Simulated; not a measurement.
# Al2InSb3: further runs on a relaxed guess, part 4 of 4

This session takes a relaxed cell of Al2InSb3 and sets out to see whether it has a gap, which orbitals make up the states near it and how charge is shared, tighten the relaxation and test it by its phonons.

DFT PBE, scalar-relativistic, plane waves, PAW. The steps go on from the part before.

## 5. A run with other settings

The input, input.yaml:

```yaml
crystal:
  lattice:
    - [3.13614669, -2.0e-08, 0.0]
    - [-1.56807333, 2.71598272, 0.0]
    - [0.0, 0.0, 15.52336902]
  atoms:
    - { symbol: Al, position: [0.0, 0.0, 0.5001115378] }
    - { symbol: Al, position: [0.6666666667, 0.3333333333, 0.9997359304] }
    - { symbol: Al, position: [0.6666666667, 0.3333333333, 0.3384147173] }
    - { symbol: Al, position: [0.6666666667, 0.3333333333, 0.6614263111] }
    - { symbol: In, position: [0.0, 0.0, 0.1703968528] }
    - { symbol: In, position: [0.0, 0.0, 0.8319563424] }
    - { symbol: Sb, position: [0.0, 0.0, 0.2996041677] }
    - { symbol: Sb, position: [0.0, 0.0, 0.6223141008] }
    - { symbol: Sb, position: [0.0, 0.0, 0.9611821698] }
    - { symbol: Sb, position: [0.6666666667, 0.3333333333, 0.1213823045] }
    - { symbol: Sb, position: [0.6666666667, 0.3333333333, 0.4607095427] }
    - { symbol: Sb, position: [0.6666666667, 0.3333333333, 0.7829650228] }
basis:
  ecutwfc: 420
kpoints:
  mp_grid: { grid: [12, 12, 2] }
hamiltonian:
  xc: pbe
scf:
  occupations: { method: fixed }
  max_iter: 100
output:
  forces: true
  eigenvalues: true
  stress: true
```

On the command line:

```bash
> dft run input.yaml --threads 4 --pin off --max-ram 8192MiB --backend cpu --events-out ev --progress --plain --runs-dir out
```

Standard output, cut to the lines that bear on the results:

```text
Warning: RAYON_NUM_THREADS=4 ignored (pool sized by the plan → 4); use --threads N
[...]
Pseudopotentials: kind: paw
Pseudopotential: Al, paw, valence charge 3, recommended cutoff 420 eV (normal), Al.paw
Pseudopotential: In, paw, valence charge 13, recommended cutoff 420 eV (normal), In.paw
Pseudopotential: Sb, paw, valence charge 15, recommended cutoff 420 eV (normal), Sb.paw
Functional definition: PBE
[...]
Crystal: 12 atoms, lattice volume = 132.224 Å³
[...]
  atom   5  In     0.00000000    -0.00000000     8.45052122
  atom   6  In     0.00000000    -0.00000000     8.56378856
  atom   7  Sb     0.00000000    -0.00000000     5.03528389
  atom   8  Sb    -0.00000000    -0.00000000     1.31903166
[...]
--- Stress (GPa, compression-positive) ---
      468.630456       0.000000       0.000000
        0.000000     468.630456      -0.000000
        0.000000      -0.000000     482.027196
  P = ⅓ Tr σ = 473.0960 GPa (4730.960 kbar)
--- Band table (eV; the first three rows and the last of 38) ---
[...]
```

Wall time 9.7 s (4 threads of Intel Xeon 6975P-C (Granite Rapids), shared host); peak memory 0.74 GiB.

## 6. A look at that input

The run converged and reported no error, with warnings (band overlap at count, metallic iterate). It gives a pressure of 473 GPa and a largest force of 11.4 eV/Å, far from the sound run.

The structure is squeezed far below its natural size. The shortest distance in the input is 1.89 Å, between atoms 4 (Al) and 12 (Sb).

Fix: use the intended lattice or bond lengths.

```csv
run,ending,energy change,pressure (GPa),gap (eV),force (eV/Å),cycles,time
step 4,converged,0,0.0,0.42,0.00,36,69 s
altered,converged,+12.33 eV/atom,473.1,0.00,11.36,10,9.7 s
```

Changing the structure moves the energy by +12.33 eV/atom, and the pressure goes from 0.0 to 473.1 GPa, the gap on the mesh closes (it was 0.42 eV) and the largest force goes from 0.00 to 11.36 eV/Å.

## 7. Force constants and dispersion

The input, input.yaml:

```yaml
crystal:
  lattice:
    - [4.4802095613, -2.89e-08, 0.0]
    - [-2.2401047556, 3.8799753088, 0.0]
    - [0.0, 0.0, 22.1762414551]
  atoms:
    - { symbol: Al, position: [0.0, 0.0, 0.5001115378] }
    - { symbol: Al, position: [0.6666666667, 0.3333333333, 0.9997359304] }
    - { symbol: Al, position: [0.6666666667, 0.3333333333, 0.3384147173] }
    - { symbol: Al, position: [0.6666666667, 0.3333333333, 0.6614263111] }
    - { symbol: In, position: [0.0, 0.0, 0.1703968528] }
    - { symbol: In, position: [0.0, 0.0, 0.8319563424] }
    - { symbol: Sb, position: [0.0, 0.0, 0.2996041677] }
    - { symbol: Sb, position: [0.0, 0.0, 0.6223141008] }
    - { symbol: Sb, position: [0.0, 0.0, 0.9611821698] }
    - { symbol: Sb, position: [0.6666666667, 0.3333333333, 0.1213823045] }
    - { symbol: Sb, position: [0.6666666667, 0.3333333333, 0.4607095427] }
    - { symbol: Sb, position: [0.6666666667, 0.3333333333, 0.7829650228] }
basis:
  ecutwfc: 420
kpoints:
  mp_grid: { grid: [12, 12, 2] }
hamiltonian:
  xc: pbe
scf:
  occupations: { method: fixed }
output:
  eigenvalues: true
phonons:
  method: dfpt
  dielectric: true
  rigid_motions: translations
  qmesh: [2, 2, 1]
  temperatures: { t_max: 1000, t_step: 100 }
  qpath:
    path:
      - [[0.0, 0.0, 0.0], [0.5, 0.0, 0.0], [0.33333333, 0.33333333, 0.0], [0.0, 0.0, 0.0], [0.0, 0.0, 0.5], [0.5, 0.0, 0.5], [0.33333333, 0.33333333, 0.5], [0.0, 0.0, 0.5]]
      - [[0.5, 0.0, 0.5], [0.5, 0.0, 0.0]]
      - [[0.33333333, 0.33333333, 0.5], [0.33333333, 0.33333333, 0.0]]
    npoints: 8
```

On the command line:

```bash
> dft run input.yaml --threads 4 --pin off --max-ram 8192MiB --backend cpu --events-out ev --progress --plain --runs-dir out
```

Standard output:

```text
Warning: phonons: the dynamical matrix that this run interpolates holds no multipole term above the dipole-dipole one, and a site of this crystal is no centre of inversion, so its interpolated transverse optical and acoustic branches and sound speeds can stay off near Gamma, and the density of states and the thermodynamics with them. What a run solves at a wave vector of phonons.qpoints, Gamma apart, where the deck admits one, is free of this, and under fd what a larger phonons.supercell samples
Warning: RAYON_NUM_THREADS=4 ignored (pool sized by the plan → 4); use --threads N
[... 10 set-up lines as earlier in the session ...]
Crystal: 12 atoms, lattice volume = 385.492 Å³
Basis set: ecut = 420 eV, 7533 PW (Γ), exchange–correlation on 60×60×300 points (8 copies of the dense FFT grid, shifted against one another)
Bands: 77, of which v1, the nominal top of the filled ones, is band 64 counted from 1 (63 counted from 0)
[... 1 set-up line as earlier in the session ...]
k-points: 86 of 288 (irreducible under 2 space group operations, time reversal used)
[... 10 set-up lines as earlier in the session ...]
SCF iter   1: F=—  HF=-52254.239561 eV  |F-HF|=—  |Δ(HF+E_count)|=         —  Δρ=1.59e-3  dr2=3.34e-2  ethr=1.77e-3  ⟨swp⟩=5.1  Hψ=22125  notcnv=0  defer=794
preconditioner: auto → Resta (q_TF=auto, 2.270 Å⁻¹)  ε∞=3.4  [insulator: Δε(μ)=0.434 eV  Ē_g=10.100 eV  n_scr=82 (ndim 8)  ℏωp=15.6 eV  f_vac=0.050  ε∞_Penn≈3.4]
SCF iter   2: F=—  HF=-52254.228692 eV  |F-HF|=—  |Δ(HF+E_count)|=   1.09e-2  Δρ=8.70e-4  dr2=6.67e-3  ethr=2.61e-5  ⟨swp⟩=2.9  Hψ=10870  notcnv=0  defer=946
SCF iter   3: F=—  HF=-52254.228208 eV  |F-HF|=—  |Δ(HF+E_count)|=   4.85e-4  Δρ=3.02e-4  dr2=9.54e-4  ethr=5.21e-6  ⟨swp⟩=2.6  Hψ=8316  notcnv=0  defer=946
SCF iter   4: F=—  HF=-52254.228319 eV  |F-HF|=—  |Δ(HF+E_count)|=   1.11e-4  Δρ=1.30e-4  dr2=2.29e-4  ethr=7.46e-7  ⟨swp⟩=2.0  Hψ=7518  notcnv=0  defer=946
SCF iter   5: F=—  HF=-52254.228380 eV  |F-HF|=—  |Δ(HF+E_count)|=   6.08e-5  Δρ=6.08e-5  dr2=1.61e-4  ethr=1.79e-7  ⟨swp⟩=2.0  Hψ=7458  notcnv=0  defer=804
SCF iter   6: F=—  HF=-52254.228384 eV  |F-HF|=—  |Δ(HF+E_count)|=   4.72e-6  Δρ=2.93e-5  dr2=1.24e-5  ethr=1.25e-7  ⟨swp⟩=2.0  Hψ=6693  notcnv=0  defer=658
SCF iter   7: F=—  HF=-52254.228386 eV  |F-HF|=—  |Δ(HF+E_count)|=   2.13e-6  Δρ=1.02e-5  dr2=2.18e-6  ethr=9.66e-9  ⟨swp⟩=2.0  Hψ=7677  notcnv=0  defer=589
SCF iter   8: F=—  HF=-52254.228478 eV  |F-HF|=—  |Δ(HF+E_count)|=   9.18e-5  Δρ=4.49e-6  dr2=8.83e-7  ethr=1.71e-9  ⟨swp⟩=2.0  Hψ=7888  notcnv=0  defer=587
SCF iter   9: F=—  HF=-52254.228478 eV  |F-HF|=—  |Δ(HF+E_count)|=   2.00e-8  Δρ=1.85e-6  dr2=2.23e-8  ethr=6.90e-10  ⟨swp⟩=2.0  Hψ=6889  notcnv=0  defer=587
SCF iter  10: F=—  HF=-52254.228478 eV  |F-HF|=—  |Δ(HF+E_count)|=   4.29e-8  Δρ=6.51e-7  dr2=2.86e-9  ethr=1.75e-11  ⟨swp⟩=2.0  Hψ=9819  notcnv=0  defer=587
SCF iter  11: F=—  HF=-52254.228478 eV  |F-HF|=—  |Δ(HF+E_count)|=   4.71e-9  Δρ=2.14e-7  dr2=3.43e-10  ethr=2.24e-12  ⟨swp⟩=2.0  Hψ=9819  notcnv=0  defer=587
SCF iter  12: F=-52254.228478 eV  HF=-52254.228478 eV  |F-HF|=7.28e-11  |Δ(HF+E_count)|=  7.06e-10  Δρ=8.80e-8  dr2=8.65e-11  ethr=1.00e-12  ⟨swp⟩=17.3  Hψ=47097  notcnv=0
SCF 1 converged in 12 iterations: F = -52254.228478 eV  dr2 = 8.65e-11
DFPT response loops at Γ: preconditioner auto → Resta (q_TF=auto, 2.270 Å⁻¹)  ε∞=11.9 (no band partly filled); β = 1.00, the filter's whole step (`scf.mixing.beta` (0.50) is not read by the response loops at its default; to damp them type it under 1.00, their step now; it binds the ground state too); Broyden in place of MSR1
── the response to a field inside a basis, on 16×16×4 k-points: an SCF that follows is theirs, and a resumed run solves both again ──
── the response to a field inside a basis, on 16×16×4 k-points: an SCF that follows is theirs, and a resumed run solves both again ──
── the response to a field on a shifted mesh, of 12×12×2 k-points 0 0.25 0 of a step off Γ: an SCF that follows is theirs, and a resumed run solves both again ──
Symmetry: 2 space group operations
k-points: 288 (irreducible under 1 space group operation)
[... 2 set-up lines as earlier in the session ...]
iter 1 solved again at ethr=2.66e-7 eV; its pass at ethr=3.10e-3 eV (dr2=3.40e-4 eV) is discarded
SCF iter   1: F=—  HF=-52254.228938 eV  |F-HF|=—  |Δ(HF+E_count)|=         —  Δρ=8.37e-6  dr2=5.93e-7  ethr=2.66e-7  ⟨swp⟩=3.3  Hψ=128838  notcnv=0  defer=3168
preconditioner: auto → Resta (q_TF=auto, 2.270 Å⁻¹)  ε∞=3.4  [insulator: Δε(μ)=0.496 eV  Ē_g=10.080 eV  n_scr=82 (ndim 8)  ℏωp=15.6 eV  f_vac=0.047  ε∞_Penn≈3.4]
SCF iter   2: F=—  HF=-52254.229025 eV  |F-HF|=—  |Δ(HF+E_count)|=   8.71e-5  Δρ=4.52e-6  dr2=1.37e-7  ethr=4.63e-10  ⟨swp⟩=2.6  Hψ=37326  notcnv=0  defer=2761
SCF iter   3: F=-52254.229025 eV  HF=-52254.229025 eV  |F-HF|=3.58e-8  |Δ(HF+E_count)|=   1.74e-8  Δρ=2.23e-6  dr2=5.14e-8  ethr=7.81e-11  ⟨swp⟩=13.1  Hψ=94434  notcnv=0
SCF 1 converged in 3 iterations: F = -52254.229025 eV  dr2 = 5.14e-8
WARN: field response: the 12×12×2 k-mesh looks too coarse for the field response at k = (0.0000, 0.0000, 0.0000), direct gap 0.421 eV: take ε∞, Z* and everything formed from them as unconverged in the mesh. The response there varies over an interband length of 5.41 Å as this mesh's differences read it, which a coarse mesh reads short; the mesh's real-space period, 44.4 Å, is under 14 times that, 75.7 Å: for a basis or its points there was no room (memory limit exceeded: the `scf loop` phase needs 9.06 GiB against the run's memory maximum of 8.00 GiB), and two shifted k-meshes were not solved: memory limit exceeded: the `dfpt response` phase needs 14.81 GiB against the run's memory maximum of 8.00 GiB; else type a denser kpoints.mp_grid, and compare
DFPT response loops at Γ: mixed as the last ones told, above
phonons.qmesh, q = [0.0000, -0.5000, 0.0000]: its response loops start from zero, take more passes and end by a threshold: the memory limit or budget leaves too little room for the subspace of the ground state's own states beside the solves, or none could be made (phonons.method)
NSCF: frozen V_eff on 38 k-points
NSCF: frozen V_eff on 172 k-points
DFPT response loops at q = (0, -0.5, 0) (fractional): mixed as the last ones told, above
```

Wall time 41 min (4 threads of Intel Xeon 6975P-C (Granite Rapids), shared host).

It was stopped at the time limit.

## 8. Zone-centre modes

input.yaml, as its differences from that of step 7:

```diff
@@ -32,9 +32 @@
   rigid_motions: translations
-  qmesh: [2, 2, 1]
-  temperatures: { t_max: 1000, t_step: 100 }
-  qpath:
-    path:
-      - [[0.0, 0.0, 0.0], [0.5, 0.0, 0.0], [0.33333333, 0.33333333, 0.0], [0.0, 0.0, 0.0], [0.0, 0.0, 0.5], [0.5, 0.0, 0.5], [0.33333333, 0.33333333, 0.5], [0.0, 0.0, 0.5]]
-      - [[0.5, 0.0, 0.5], [0.5, 0.0, 0.0]]
-      - [[0.33333333, 0.33333333, 0.5], [0.33333333, 0.33333333, 0.0]]
-    npoints: 8
```

On the command line:

```bash
> dft run input.yaml --threads 4 --pin off --max-ram 8192MiB --backend cpu --events-out ev --progress --plain --runs-dir out
```

Standard output:

```text
Warning: RAYON_NUM_THREADS=4 ignored (pool sized by the plan → 4); use --threads N
[... 10 set-up lines as earlier in the session ...]
Crystal: 12 atoms, lattice volume = 385.492 Å³
Basis set: ecut = 420 eV, 7533 PW (Γ), exchange–correlation on 60×60×300 points (8 copies of the dense FFT grid, shifted against one another)
Bands: 77, of which v1, the nominal top of the filled ones, is band 64 counted from 1 (63 counted from 0)
[... 1 set-up line as earlier in the session ...]
k-points: 86 of 288 (irreducible under 2 space group operations, time reversal used)
[... 10 set-up lines as earlier in the session ...]
SCF iter   1: F=—  HF=-52254.239561 eV  |F-HF|=—  |Δ(HF+E_count)|=         —  Δρ=1.59e-3  dr2=3.34e-2  ethr=1.77e-3  ⟨swp⟩=5.1  Hψ=22125  notcnv=0  defer=794
preconditioner: auto → Resta (q_TF=auto, 2.270 Å⁻¹)  ε∞=3.4  [insulator: Δε(μ)=0.434 eV  Ē_g=10.100 eV  n_scr=82 (ndim 8)  ℏωp=15.6 eV  f_vac=0.050  ε∞_Penn≈3.4]
SCF iter   2: F=—  HF=-52254.228692 eV  |F-HF|=—  |Δ(HF+E_count)|=   1.09e-2  Δρ=8.70e-4  dr2=6.67e-3  ethr=2.61e-5  ⟨swp⟩=2.9  Hψ=10870  notcnv=0  defer=946
SCF iter   3: F=—  HF=-52254.228208 eV  |F-HF|=—  |Δ(HF+E_count)|=   4.85e-4  Δρ=3.02e-4  dr2=9.54e-4  ethr=5.21e-6  ⟨swp⟩=2.6  Hψ=8316  notcnv=0  defer=946
SCF iter   4: F=—  HF=-52254.228319 eV  |F-HF|=—  |Δ(HF+E_count)|=   1.11e-4  Δρ=1.30e-4  dr2=2.29e-4  ethr=7.46e-7  ⟨swp⟩=2.0  Hψ=7518  notcnv=0  defer=946
SCF iter   5: F=—  HF=-52254.228380 eV  |F-HF|=—  |Δ(HF+E_count)|=   6.08e-5  Δρ=6.08e-5  dr2=1.61e-4  ethr=1.79e-7  ⟨swp⟩=2.0  Hψ=7458  notcnv=0  defer=804
SCF iter   6: F=—  HF=-52254.228384 eV  |F-HF|=—  |Δ(HF+E_count)|=   4.72e-6  Δρ=2.93e-5  dr2=1.24e-5  ethr=1.25e-7  ⟨swp⟩=2.0  Hψ=6693  notcnv=0  defer=658
SCF iter   7: F=—  HF=-52254.228386 eV  |F-HF|=—  |Δ(HF+E_count)|=   2.13e-6  Δρ=1.02e-5  dr2=2.18e-6  ethr=9.66e-9  ⟨swp⟩=2.0  Hψ=7677  notcnv=0  defer=589
SCF iter   8: F=—  HF=-52254.228478 eV  |F-HF|=—  |Δ(HF+E_count)|=   9.18e-5  Δρ=4.49e-6  dr2=8.83e-7  ethr=1.71e-9  ⟨swp⟩=2.0  Hψ=7888  notcnv=0  defer=587
SCF iter   9: F=—  HF=-52254.228478 eV  |F-HF|=—  |Δ(HF+E_count)|=   2.00e-8  Δρ=1.85e-6  dr2=2.23e-8  ethr=6.90e-10  ⟨swp⟩=2.0  Hψ=6889  notcnv=0  defer=587
SCF iter  10: F=—  HF=-52254.228478 eV  |F-HF|=—  |Δ(HF+E_count)|=   4.29e-8  Δρ=6.51e-7  dr2=2.86e-9  ethr=1.75e-11  ⟨swp⟩=2.0  Hψ=9819  notcnv=0  defer=587
SCF iter  11: F=—  HF=-52254.228478 eV  |F-HF|=—  |Δ(HF+E_count)|=   4.71e-9  Δρ=2.14e-7  dr2=3.43e-10  ethr=2.24e-12  ⟨swp⟩=2.0  Hψ=9819  notcnv=0  defer=587
SCF iter  12: F=-52254.228478 eV  HF=-52254.228478 eV  |F-HF|=7.28e-11  |Δ(HF+E_count)|=  7.06e-10  Δρ=8.80e-8  dr2=8.65e-11  ethr=1.00e-12  ⟨swp⟩=17.3  Hψ=47097  notcnv=0
SCF 1 converged in 12 iterations: F = -52254.228478 eV  dr2 = 8.65e-11
DFPT response loops at Γ: preconditioner auto → Resta (q_TF=auto, 2.270 Å⁻¹)  ε∞=11.9 (no band partly filled); β = 1.00, the filter's whole step (`scf.mixing.beta` (0.50) is not read by the response loops at its default; to damp them type it under 1.00, their step now; it binds the ground state too); Broyden in place of MSR1
```

It took 14 min on 4 threads of Intel Xeon 6975P-C (Granite Rapids), shared host.

Time ran out before the run ended; nothing from it is used below.

## 9. Summary of results

This closing draws on all 4 parts.

| quantity | value |
| --- | --- |
| gap | 0.42 eV, direct on the path |

**Reading.** The gap is 0.42 eV, with the valence top at Γ and the conduction bottom at Γ on the path. Of the projected weight, the top eV of the valence band is Sb 5p (76 %), and the lowest eV of the conduction band Al 3p (27 %) and Sb 5p (23 %). Spin-orbit coupling is left out, which matters for the bands of Sb.
